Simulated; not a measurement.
**NbCu: from a guess to a relaxed structure**

The task: take a trial cell of NbCu to zero force and stress.

Method: DFT PBE, scalar-relativistic, plane waves, PAW.

**1. The starting structure**

The structure is cubic, space group Fm-3m (No. 225). Conventional cell: a = 5.931 Å, b = 5.931 Å, c = 5.931 Å, α = 90.00°, β = 90.00°, γ = 90.00°. Around Nb (site symmetry m-3m) lie 6 Cu at 2.97 Å. Cu (site symmetry m-3m) has 6 Nb at 2.97 Å as nearest neighbours.

Coordinates:

```cif
data_structure
_symmetry_space_group_name_H-M 'Fm-3m'
_symmetry_Int_Tables_number 225
_cell_length_a 5.9311
_cell_length_b 5.9311
_cell_length_c 5.9311
_cell_angle_alpha 90.000
_cell_angle_beta 90.000
_cell_angle_gamma 90.000
_cell_volume 208.64
loop_
_atom_site_label
_atom_site_type_symbol
_atom_site_symmetry_multiplicity
_atom_site_Wyckoff_symbol
_atom_site_fract_x
_atom_site_fract_y
_atom_site_fract_z
_atom_site_occupancy
Nb1 Nb 4 a 0.00000 0.00000 0.00000 1
Cu1 Cu 4 b 0.50000 0.00000 0.00000 1
```

The cell is invented: ordered superstructure of bcc with vacancies (Fm-3m, No. 225). The dimensions are guesses.

**2. The guess as it stands, on a coarse mesh**

input.yaml reads:

```yaml
crystal:
  lattice:
    - [0.0, 2.96555197, 2.96555197]
    - [2.96555197, 0.0, 2.96555197]
    - [2.96555197, 2.96555197, 0.0]
  atoms:
    - { symbol: Nb, position: [0.0, 0.0, 0.0] }
    - { symbol: Cu, position: [0.5, 0.5, 0.5] }
basis:
  ecutwfc: 420
kpoints:
  mp_grid: { grid: [6, 6, 6] }
hamiltonian:
  xc: pbe
scf:
  occupations: { method: gaussian, width: 0.1 }
  lower_state_search: "off"
output:
  forces: true
  stress: true
  eigenvalues: true
```

On the command line:

```sh
> dft run input.yaml --threads 1 --pin off --max-ram 2048MiB --backend cpu --events-out ev --progress --plain --runs-dir out
```

Standard output, shortened:

```text
[...]
SCF converged after 7 iterations
Free energy (F): -11174.009100 eV
[...]
E sigma→0 (E₀):  -11173.995330 eV
Entropy (-TS):   -0.027540 eV (-13.770 meV/atom)
Fermi energy:    8.391926 eV
[...]
--- Forces (eV/Å), atoms counted from 1 ---
  atom   1  Nb    -0.00000000     0.00000000     0.00000000
  atom   2  Cu     0.00000000    -0.00000000    -0.00000000
[...]
--- Stress (GPa, compression-positive) ---
      -22.682566       0.000000       0.000000
        0.000000     -22.682566       0.000000
        0.000000       0.000000     -22.682566
  P = ⅓ Tr σ = -22.6826 GPa (-226.826 kbar)
--- Band table (eV; the first three rows and the last of 16) ---
  k-point 0: bands = ["-103.7715", "-61.1334", "-61.1334", "-61.1334", "-47.3952", "-23.3324", "-23.3324", "-23.3324", "3.1816", "5.6971", "5.6971", "5.9252", "5.9252", "5.9252", "8.9120", "8.9120", "8.9120", "9.5580", "9.5580", "15.1048"]
[...]
```

It took 0.65 s on 1 thread of Intel Xeon 6975P-C (Granite Rapids), shared host; peak memory 0.37 GiB.

From the probe: pressure -22.7 GPa, largest force 0.00 eV/Å, gap on this mesh none (metal). A cheap, loose relaxation comes first.

**3. Coarse relaxation**

input.yaml: that of step 2 with these lines changed.

```diff
@@ -21 +21,6 @@
   eigenvalues: true
+relax:
+  adjacent_minimum: "off"
+  f_tol: 0.04
+  max_steps: 70
+  cell: { stress_tol: 0.4 }
```

On the command line:

```sh
> dft run input.yaml --threads 1 --pin off --max-ram 2048MiB --backend cpu --events-out ev --progress --plain --runs-dir out
```

Standard output:

```text
Warning: RAYON_NUM_THREADS=1 ignored (pool sized by the plan → 1); use --threads N
Engine: dft, x86_64-unknown-linux-gnu
Pseudopotentials: kind: paw
Pseudopotential: Nb, paw, valence charge 13, recommended cutoff 420 eV (normal), Nb.paw
Pseudopotential: Cu, paw, valence charge 19, recommended cutoff 420 eV (normal), Cu.paw
Functional definition: PBE
  parameter kappa = 0.804
  parameter beta = 0.06672455060314922
  exchange = pbe_x(kappa = kappa, mu = beta*pi^2/3)
  correlation = pbe_c(beta = beta)
Crystal: 2 atoms, lattice volume = 52.161 Å³
Basis set: ecut = 420 eV, 965 PW (Γ), exchange–correlation on 60×60×60 points (8 copies of the dense FFT grid, shifted against one another)
Bands: 20, of which v1, the nominal top of the filled ones, is band 16 counted from 1 (15 counted from 0)
Symmetry: 48 space group operations
Space group: Fm-3m (ITA 225), of the structure as read, at distance tolerance 3.7e-5 Å
k-points: 16 of 216
Non-local potential: Nb, projectors of the file, l = 0: 3, l = 1: 2, l = 2: 2, l = 3: 1
Non-local potential: Cu, projectors of the file, l = 0: 3, l = 1: 2, l = 2: 3, l = 3: 1
PAW form: soft (Blöchl's): semilocal exchange-correlation on the pseudo side does not see the compensation charge
PAW one-centre angular grid: Nb, 590 points (default); XC on 64 Gauss nodes
PAW one-centre angular grid: Cu, 590 points (default); XC on 64 Gauss nodes
Initial density: superposition of atomic densities (neutral atoms: chi_scale 0, normalization atom), corrected by the library's trained network
Initial wavefunctions: pseudopotential atomic-orbital guess
Functional: x = pbe(κ = 0.804, μ = 0.2195149727645171), c = pbe(β = 0.06672455060314922)
SCF iter   1: F=—  HF=-11174.009739 eV  |F-HF|=—  |Δ(HF+E_count)|=         —  Δρ=3.61e-3  dr2=9.14e-3  ethr=1.77e-3  ⟨swp⟩=5.6  Hψ=1326  notcnv=0
preconditioner: auto → Kerker (q_TF=auto, 2.515 Å⁻¹)  [metal: Δε(μ)=0.075 eV  Ē_g=3.373 eV  σ=0.100 eV  W_gap=0.41  n_scr=14 (ndim 8)  ℏωp=20.6 eV  f_vac=0.000  D(μ)=5.49/eV (n_scr^D=64)]
SCF iter   2: F=—  HF=-11174.009652 eV  |F-HF|=—  |Δ(HF+E_count)|=   8.71e-5  Δρ=1.68e-3  dr2=2.53e-3  ethr=2.86e-5  ⟨swp⟩=2.2  Hψ=557  notcnv=0
SCF iter   3: F=—  HF=-11174.009210 eV  |F-HF|=—  |Δ(HF+E_count)|=   4.42e-4  Δρ=1.25e-3  dr2=9.34e-4  ethr=7.90e-6  ⟨swp⟩=2.4  Hψ=498  notcnv=0
SCF iter   4: F=—  HF=-11174.009095 eV  |F-HF|=—  |Δ(HF+E_count)|=   1.15e-4  Δρ=3.02e-4  dr2=4.21e-5  ethr=2.92e-6  ⟨swp⟩=2.0  Hψ=395  notcnv=0
SCF iter   5: F=—  HF=-11174.009098 eV  |F-HF|=—  |Δ(HF+E_count)|=   2.49e-6  Δρ=6.52e-5  dr2=2.38e-6  ethr=1.32e-7  ⟨swp⟩=2.3  Hψ=436  notcnv=0
SCF iter   6: F=—  HF=-11174.009100 eV  |F-HF|=—  |Δ(HF+E_count)|=   1.93e-6  Δρ=2.65e-5  dr2=4.13e-7  ethr=7.45e-9  ⟨swp⟩=2.0  Hψ=421  notcnv=0
SCF iter   7: F=-11174.009100 eV  HF=-11174.009100 eV  |F-HF|=3.48e-9  |Δ(HF+E_count)|=   1.71e-7  Δρ=7.44e-6  dr2=3.67e-8  ethr=3.13e-10  ⟨swp⟩=4.6  Hψ=1195  notcnv=0
SCF 1 converged in 7 iterations: F = -11174.009100 eV  dr2 = 3.67e-8
relax step   1: F+E_penalty+E_count = -11174.00910000 eV  Δ(F+E_penalty+E_count) = +0.000e0 eV  max|allowed force component| = 2.616e-29 eV/Å  Δτ_max = 0.0000 Å  P = -22.683 GPa  Ω = 52.161 Å³  (7 SCF iters, dr2 threshold 1.00e-7 eV, accepted)
Crystal: 2 atoms, lattice volume = 44.898 Å³
Basis set: ecut = 420 eV, 893 PW (Γ), exchange–correlation on 60×60×60 points (8 copies of the dense FFT grid, shifted against one another)
Initial density: handed on by an earlier stage of this run
Initial wavefunctions: those handed on with the density
SCF iter   1: F=—  HF=-11175.160597 eV  |F-HF|=—  |Δ(HF+E_count)|=         —  Δρ=6.14e-2  dr2=1.28e0  ethr=3.10e-3  ⟨swp⟩=5.1  Hψ=1250  notcnv=0
preconditioner: auto → Kerker (q_TF=auto, 2.579 Å⁻¹)  [metal: Δε(μ)=0.041 eV  Ē_g=3.713 eV  σ=0.100 eV  W_gap=0.23  n_scr=14 (ndim 8)  ℏωp=22.2 eV  f_vac=0.000  D(μ)=3.55/eV (n_scr^D=50)]
SCF iter   2: F=—  HF=-11175.044824 eV  |F-HF|=—  |Δ(HF+E_count)|=   1.16e-1  Δρ=1.44e-2  dr2=1.01e-1  ethr=3.10e-3  ⟨swp⟩=1.9  Hψ=492  notcnv=0  defer=2
SCF iter   3: F=—  HF=-11175.028934 eV  |F-HF|=—  |Δ(HF+E_count)|=   1.59e-2  Δρ=7.58e-3  dr2=3.05e-2  ethr=3.17e-4  ⟨swp⟩=1.4  Hψ=336  notcnv=0  defer=3
SCF iter   4: F=—  HF=-11175.025453 eV  |F-HF|=—  |Δ(HF+E_count)|=   3.48e-3  Δρ=1.29e-3  dr2=1.13e-3  ethr=9.52e-5  ⟨swp⟩=2.1  Hψ=379  notcnv=0  defer=3
SCF iter   5: F=—  HF=-11175.025723 eV  |F-HF|=—  |Δ(HF+E_count)|=   2.70e-4  Δρ=4.64e-4  dr2=8.37e-5  ethr=3.54e-6  ⟨swp⟩=2.1  Hψ=423  notcnv=0  defer=3
SCF iter   6: F=—  HF=-11175.025711 eV  |F-HF|=—  |Δ(HF+E_count)|=   1.19e-5  Δρ=8.80e-5  dr2=3.92e-6  ethr=2.62e-7  ⟨swp⟩=2.2  Hψ=553  notcnv=0  defer=2
SCF iter   7: F=-11175.025712 eV  HF=-11175.025712 eV  |F-HF|=4.21e-8  |Δ(HF+E_count)|=   5.87e-7  Δρ=1.79e-5  dr2=1.10e-7  ethr=6.25e-10  ⟨swp⟩=3.6  Hψ=1359  notcnv=0
SCF 2 converged in 7 iterations: F = -11175.025712 eV  dr2 = 1.10e-7
relax step   2: F+E_penalty+E_count = -11175.02571211 eV  Δ(F+E_penalty+E_count) = -1.017e0 eV  max|allowed force component| = 6.544e-29 eV/Å  Δτ_max = 0.0000 Å  P = -21.404 GPa  Ω = 44.898 Å³  energy of the carried Pulay correction = +1.281e-3 eV  (7 SCF iters, dr2 threshold 2.00e-7 eV, accepted)
Crystal: 2 atoms, lattice volume = 38.343 Å³
Basis set: ecut = 420 eV, 749 PW (Γ), exchange–correlation on 60×60×60 points (8 copies of the dense FFT grid, shifted against one another)
SCF iter   1: F=—  HF=-11175.940588 eV  |F-HF|=—  |Δ(HF+E_count)|=         —  Δρ=7.07e-2  dr2=1.46e0  ethr=3.10e-3  ⟨swp⟩=4.6  Hψ=1268  notcnv=0
preconditioner: auto → Kerker (q_TF=auto, 2.647 Å⁻¹)  [metal: Δε(μ)=0.081 eV  Ē_g=4.418 eV  σ=0.100 eV  W_gap=0.43  n_scr=14 (ndim 8)  ℏωp=24.0 eV  f_vac=0.000  D(μ)=2.55/eV (n_scr^D=26)]
SCF iter   2: F=—  HF=-11175.806254 eV  |F-HF|=—  |Δ(HF+E_count)|=   1.34e-1  Δρ=1.63e-2  dr2=1.15e-1  ethr=3.10e-3  ⟨swp⟩=1.9  Hψ=504  notcnv=0  defer=2
SCF iter   3: F=—  HF=-11175.786880 eV  |F-HF|=—  |Δ(HF+E_count)|=   1.94e-2  Δρ=9.01e-3  dr2=3.63e-2  ethr=3.58e-4  ⟨swp⟩=1.7  Hψ=351  notcnv=0  defer=3
SCF iter   4: F=—  HF=-11175.782957 eV  |F-HF|=—  |Δ(HF+E_count)|=   3.92e-3  Δρ=1.56e-3  dr2=1.25e-3  ethr=1.14e-4  ⟨swp⟩=2.1  Hψ=392  notcnv=0  defer=3
SCF iter   5: F=—  HF=-11175.783387 eV  |F-HF|=—  |Δ(HF+E_count)|=   4.31e-4  Δρ=5.24e-4  dr2=7.61e-5  ethr=3.90e-6  ⟨swp⟩=2.0  Hψ=440  notcnv=0  defer=3
SCF iter   6: F=—  HF=-11175.783408 eV  |F-HF|=—  |Δ(HF+E_count)|=   2.02e-5  Δρ=1.14e-4  dr2=6.14e-6  ethr=2.38e-7  ⟨swp⟩=2.0  Hψ=535  notcnv=0  defer=3
SCF iter   7: F=-11175.783407 eV  HF=-11175.783407 eV  |F-HF|=3.47e-8  |Δ(HF+E_count)|=   5.89e-7  Δρ=1.94e-5  dr2=1.09e-7  ethr=6.25e-10  ⟨swp⟩=3.8  Hψ=1353  notcnv=0
SCF 3 converged in 7 iterations: F = -11175.783407 eV  dr2 = 1.09e-7
relax step   3: F+E_penalty+E_count = -11175.78340706 eV  Δ(F+E_penalty+E_count) = -7.577e-1 eV  max|allowed force component| = 2.574e-29 eV/Å  Δτ_max = 0.0000 Å  P = -14.044 GPa  Ω = 38.343 Å³  energy of the carried Pulay correction = +2.615e-3 eV  (7 SCF iters, dr2 threshold 2.00e-7 eV, accepted)
Crystal: 2 atoms, lattice volume = 32.459 Å³
Basis set: ecut = 420 eV, 609 PW (Γ), exchange–correlation on 60×60×60 points (8 copies of the dense FFT grid, shifted against one another)
SCF iter   1: F=—  HF=-11176.181041 eV  |F-HF|=—  |Δ(HF+E_count)|=         —  Δρ=7.94e-2  dr2=1.57e0  ethr=3.10e-3  ⟨swp⟩=4.6  Hψ=1262  notcnv=0
preconditioner: auto → none  [insulator: Δε(μ)=0.121 eV  Ē_g=5.308 eV  σ=0.100 eV  W_gap=0.61  n_scr=14 (ndim 8)  ℏωp=26.1 eV  f_vac=0.000  D(μ)=1.92/eV (n_scr^D=14)  ε∞_Penn≈25.1]
SCF iter   2: F=—  HF=-11176.017961 eV  |F-HF|=—  |Δ(HF+E_count)|=   1.63e-1  Δρ=1.15e-2  dr2=6.34e-2  ethr=3.10e-3  ⟨swp⟩=1.9  Hψ=512  notcnv=0  defer=3
SCF iter   3: F=—  HF=-11176.001963 eV  |F-HF|=—  |Δ(HF+E_count)|=   1.60e-2  Δρ=7.48e-3  dr2=1.66e-2  ethr=1.98e-4  ⟨swp⟩=2.0  Hψ=490  notcnv=0  defer=3
SCF iter   4: F=—  HF=-11176.000080 eV  |F-HF|=—  |Δ(HF+E_count)|=   1.88e-3  Δρ=9.52e-4  dr2=2.10e-4  ethr=5.20e-5  ⟨swp⟩=1.6  Hψ=335  notcnv=0  defer=3
SCF iter   5: F=—  HF=-11176.000164 eV  |F-HF|=—  |Δ(HF+E_count)|=   8.44e-5  Δρ=4.30e-4  dr2=4.93e-5  ethr=6.55e-7  ⟨swp⟩=2.0  Hψ=460  notcnv=0  defer=3
SCF iter   6: F=—  HF=-11176.000159 eV  |F-HF|=—  |Δ(HF+E_count)|=   4.95e-6  Δρ=1.38e-4  dr2=5.32e-6  ethr=1.54e-7  ⟨swp⟩=1.0  Hψ=317  notcnv=0  defer=3
SCF iter   7: F=-11176.000158 eV  HF=-11176.000159 eV  |F-HF|=3.35e-8  |Δ(HF+E_count)|=   7.43e-7  Δρ=1.36e-5  dr2=4.97e-8  ethr=6.25e-10  ⟨swp⟩=4.1  Hψ=1227  notcnv=0
the search or the solves at the SCF's close seem to have found levels that the self-consistency loop had missed (the run counts 1). By its estimate they hold under 1e-12 electrons; where the run keeps them, the occupations were computed again with them
SCF 4 converged in 7 iterations: F = -11176.000158 eV  dr2 = 4.97e-8
relax step   4: F+E_penalty+E_count = -11176.00015848 eV  Δ(F+E_penalty+E_count) = -2.168e-1 eV  max|allowed force component| = 3.070e-29 eV/Å  Δτ_max = 0.0000 Å  P = +5.423 GPa  Ω = 32.459 Å³  energy of the carried Pulay correction = +3.988e-3 eV  (7 SCF iters, dr2 threshold 2.00e-7 eV, accepted)
Crystal: 2 atoms, lattice volume = 33.641 Å³
Basis set: ecut = 420 eV, 645 PW (Γ), exchange–correlation on 60×60×60 points (8 copies of the dense FFT grid, shifted against one another)
iter 1 solved again at ethr=2.32e-4 eV; its pass at ethr=3.10e-3 eV (dr2=7.43e-2 eV) is discarded
SCF iter   1: F=—  HF=-11176.028615 eV  |F-HF|=—  |Δ(HF+E_count)|=         —  Δρ=1.68e-2  dr2=7.43e-2  ethr=2.32e-4  ⟨swp⟩=1.0  Hψ=1662  notcnv=0
preconditioner: auto → none  [insulator: Δε(μ)=0.134 eV  Ē_g=5.626 eV  σ=0.100 eV  W_gap=0.63  n_scr=14 (ndim 8)  ℏωp=25.6 eV  f_vac=0.000  D(μ)=3.02/eV (n_scr^D=26)  ε∞_Penn≈21.7]
SCF iter   2: F=—  HF=-11176.019573 eV  |F-HF|=—  |Δ(HF+E_count)|=   9.04e-3  Δρ=2.01e-3  dr2=9.30e-4  ethr=2.32e-4  ⟨swp⟩=2.1  Hψ=438  notcnv=0
SCF iter   3: F=—  HF=-11176.018825 eV  |F-HF|=—  |Δ(HF+E_count)|=   7.48e-4  Δρ=1.41e-3  dr2=6.48e-4  ethr=2.91e-6  ⟨swp⟩=2.0  Hψ=611  notcnv=0
SCF iter   4: F=—  HF=-11176.018755 eV  |F-HF|=—  |Δ(HF+E_count)|=   7.02e-5  Δρ=2.62e-4  dr2=5.27e-6  ethr=2.03e-6  ⟨swp⟩=1.9  Hψ=362  notcnv=0
SCF iter   5: F=—  HF=-11176.018749 eV  |F-HF|=—  |Δ(HF+E_count)|=   5.62e-6  Δρ=6.02e-5  dr2=1.11e-6  ethr=1.65e-8  ⟨swp⟩=2.0  Hψ=569  notcnv=0
SCF iter   6: F=-11176.018749 eV  HF=-11176.018749 eV  |F-HF|=4.01e-8  |Δ(HF+E_count)|=   2.29e-7  Δρ=1.27e-5  dr2=4.51e-8  ethr=6.25e-10  ⟨swp⟩=3.6  Hψ=1266  notcnv=0
SCF 5 converged in 6 iterations: F = -11176.018749 eV  dr2 = 4.51e-8
relax step   5: F+E_penalty+E_count = -11176.01874922 eV  Δ(F+E_penalty+E_count) = -1.859e-2 eV  max|allowed force component| = 3.497e-29 eV/Å  Δτ_max = 0.0000 Å  P = -0.125 GPa  Ω = 33.641 Å³  energy of the carried Pulay correction = +3.697e-3 eV  (6 SCF iters, dr2 threshold 2.00e-7 eV, accepted)
Basis set: ecut = 420 eV, 645 PW (Γ), exchange–correlation on 50×50×50 points (8 copies of the dense FFT grid, shifted against one another)
Initial wavefunctions: pseudopotential atomic-orbital guess (no wavefunctions were taken with the density)
iter 1 solved again at ethr=2.67e-8 eV; its pass at ethr=3.10e-3 eV (dr2=8.56e-6 eV) is discarded
SCF iter   1: F=—  HF=-11176.015796 eV  |F-HF|=—  |Δ(HF+E_count)|=         —  Δρ=4.65e-4  dr2=1.46e-5  ethr=2.67e-8  ⟨swp⟩=3.2  Hψ=2234  notcnv=0
preconditioner: auto → none  [insulator: Δε(μ)=0.135 eV  Ē_g=5.517 eV  σ=0.100 eV  W_gap=0.62  n_scr=14 (ndim 8)  ℏωp=25.6 eV  f_vac=0.000  D(μ)=2.86/eV (n_scr^D=26)  ε∞_Penn≈22.5]
SCF iter   2: F=—  HF=-11176.015806 eV  |F-HF|=—  |Δ(HF+E_count)|=   1.08e-5  Δρ=3.80e-4  dr2=2.00e-5  ethr=2.67e-8  ⟨swp⟩=2.0  Hψ=571  notcnv=0
SCF iter   3: F=—  HF=-11176.015825 eV  |F-HF|=—  |Δ(HF+E_count)|=   1.86e-5  Δρ=2.16e-4  dr2=8.63e-6  ethr=2.67e-8  ⟨swp⟩=2.0  Hψ=571  notcnv=0
SCF iter   4: F=—  HF=-11176.015824 eV  |F-HF|=—  |Δ(HF+E_count)|=   8.20e-7  Δρ=1.71e-5  dr2=3.40e-8  ethr=2.67e-8  ⟨swp⟩=2.1  Hψ=441  notcnv=0
SCF iter   5: F=—  HF=-11176.015818 eV  |F-HF|=—  |Δ(HF+E_count)|=   6.26e-6  Δρ=1.38e-6  dr2=2.75e-10  ethr=1.06e-10  ⟨swp⟩=2.2  Hψ=467  notcnv=0
SCF iter   6: F=-11176.015818 eV  HF=-11176.015818 eV  |F-HF|=5.46e-12  |Δ(HF+E_count)|=  2.07e-10  Δρ=2.27e-7  dr2=7.99e-12  ethr=1.00e-12  ⟨swp⟩=2.1  Hψ=1096  notcnv=0
SCF 6 converged in 6 iterations: F = -11176.015818 eV  dr2 = 7.99e-12
relax step   6: F+E_penalty+E_count = -11176.01581793 eV  Δ(F+E_penalty+E_count) = +2.931e-3 eV  max|allowed force component| = 3.287e-29 eV/Å  Δτ_max = 0.0000 Å  P = -0.144 GPa  Ω = 33.641 Å³  stress off target by 1.44e-1 GPa  SCF on the basis re-selected at this cell (its energy is not comparable with the rows above)  (6 SCF iters)
basis re-selected at this cell: Δ(F+E_penalty+E_count) = +2.931e-3 eV, ΔP = -0.019 GPa vs the last step (what re-selecting the basis moved, of the pressure what is left beyond the Pulay correction that the steps carried, after the strain that the cell walked since its last selection, with what the two solves' SCF thresholds leave and, on support functions, any second-order correction that the steps lacked; it is no measure of the basis error at this ecutwfc). The dense FFT grid was sized anew with the basis: this SCF ran on 25×25×25 points, the steps before it on 30×30×30, so part of this shift can come from that change (see relax.cell in the input reference). This SCF's stress stands 1.44e-1 GPa from its target on what of the cell is left free (relax.cell.stress_tol is 4.00e-1 GPa) and its largest allowed force component is 3.29e-29 eV/Å (relax.f_tol is 4.00e-2 eV/Å): within both
SCF converged after 6 iterations
Free energy (F): -11176.015818 eV
Harris-Foulkes:  -11176.015818 eV  (|F-HF|=5.46e-12)
Internal energy: -11176.001533 eV  (E = F + TS)
E sigma→0 (E₀):  -11176.008676 eV
Entropy (-TS):   -0.014285 eV (-7.142 meV/atom)
Fermi energy:    15.163783 eV
--- Per-component energies (eV) ---
  E_band       = -508.907216
  E_kinetic    = 690.640820
  E_local      = -5580.205454  (includes V_loc(G=0)·N_el)
  E_nonlocal   = 500.434553
  E_hartree    = 2376.240504
  E_xc         = -264.389394
  E_vxc        = -327.552648  (∫ρ·V_xc dr)
  E_paw        = -4728.240650  (= ΣΔE_a)
  E_vpaw       = -544.706026  (= ΣTr[D̂ρ^β])
  E_aug_tail   = 0.000324  (compensation charges beyond the density's cutoff)
  E_ewald      = -4170.482235
  E_smearing   = -0.014285  (= −TS)
  E_closure    = -0.000000  (closes the sum)
  Σ components = -11176.015818   (vs F -11176.015818, Δ=0.00e0)
--- Forces (eV/Å), atoms counted from 1 ---
  atom   1  Nb    -0.00000000    -0.00000000     0.00000000
  atom   2  Cu     0.00000000    -0.00000000    -0.00000000
  max |Σ_I F_I| component: 6.05e-29 eV/Å
--- Stress (GPa, compression-positive) ---
       -0.144487      -0.000000      -0.000000
       -0.000000      -0.144487      -0.000000
       -0.000000      -0.000000      -0.144487
  P = ⅓ Tr σ = -0.1445 GPa (-1.445 kbar)
--- Band table (eV; the first three rows and the last of 16) ---
  k-point 0: bands = ["-98.0526", "-55.4028", "-55.4028", "-55.4028", "-39.9166", "-15.8693", "-15.8693", "-15.8693", "8.1045", "10.8995", "10.8995", "11.2122", "11.2122", "11.2122", "16.2068", "16.2068", "16.2068", "17.5806", "17.5806", "23.9653"]
  k-point 1: bands = ["-98.0526", "-55.4032", "-55.4029", "-55.4029", "-39.9123", "-15.9172", "-15.8777", "-15.8777", "8.6891", "11.0746", "11.0746", "11.2265", "11.3764", "11.3764", "15.6536", "16.0616", "16.0616", "16.9807", "16.9807", "22.6421"]
  k-point 2: bands = ["-98.0525", "-55.4038", "-55.4029", "-55.4029", "-39.9035", "-16.0116", "-15.8945", "-15.8945", "10.2084", "11.3211", "11.5146", "11.5146", "11.7412", "11.7412", "14.4668", "14.9638", "14.9638", "16.9379", "16.9379", "20.3155"]
  k-point 15: bands = ["-98.0525", "-55.4037", "-55.4034", "-55.4033", "-39.8952", "-16.0123", "-15.9620", "-15.9437", "10.8580", "11.2067", "11.4622", "11.7301", "11.8131", "12.1277", "14.5654", "14.9461", "15.6155", "17.6167", "18.5444", "19.5777"]
--- Relaxed structure (5 steps of the walk, 5 accepted, 1 SCFs on fresh bases) ---
  F+E_penalty+E_count = -11176.01581793 eV   max|allowed force component| = 3.287e-29 eV/Å   (the final SCF, on the basis selected at the relaxed cell)
  cell:  # Å, volume = 33.6413 Å³
    - [2.3367057743850674e-33, 2.5622060268663556, 2.5622060268663556]
    - [2.5622060268663556, 2.201359886843376e-34, 2.5622060268663556]
    - [2.5622060268663556, 2.5622060268663556, 2.0855198500265624e-33]
  atoms:
    - { symbol: Nb, position: [4.058961796862351e-36, -3.720714980493559e-36, -3.720714980417265e-36] }
    - { symbol: Cu, position: [0.5, 0.5, 0.5] }
```

It took 3.7 s on 1 thread of Intel Xeon 6975P-C (Granite Rapids), shared host; peak memory 0.39 GiB.

Step by step:

```
step  energy from step 1 (eV/cell)  largest force component (eV/Å)  pressure (GPa)  volume (Å³)
   1                        0.0000                          0.0000          -22.68        52.16
   2                       -1.0166                          0.0000          -21.40        44.90
   3                       -1.7743                          0.0000          -14.04        38.34
   4                       -1.9911                          0.0000            5.42        32.46
   5                       -2.0096                          0.0000           -0.13        33.64
   6                       -2.0067                          0.0000           -0.14        33.64
```

Step 1 is the start. Step 6 repeats the geometry before it on a plane-wave basis chosen anew for that cell, so its energy need not be comparable with the rows above.

Lengths and angles in the start's conventional setting:

|  | before | after | change |
| --- | --- | --- | --- |
| a (Å) | 5.931 | 5.124 | -13.6 % |
| b (Å) | 5.931 | 5.124 | -13.6 % |
| c (Å) | 5.931 | 5.124 | -13.6 % |
| volume (Å³/atom) | 26.08 | 16.82 | -35.5 % |
| shortest distance (Å) | 2.966 | 2.562 | -13.6 % |
| space group (0.01 Å) | Fm-3m | Fm-3m | same |

Forces and stress were held to the start's 48 operations: a distortion of lower symmetry was not tested.

(Continued in part 2 of 2.)
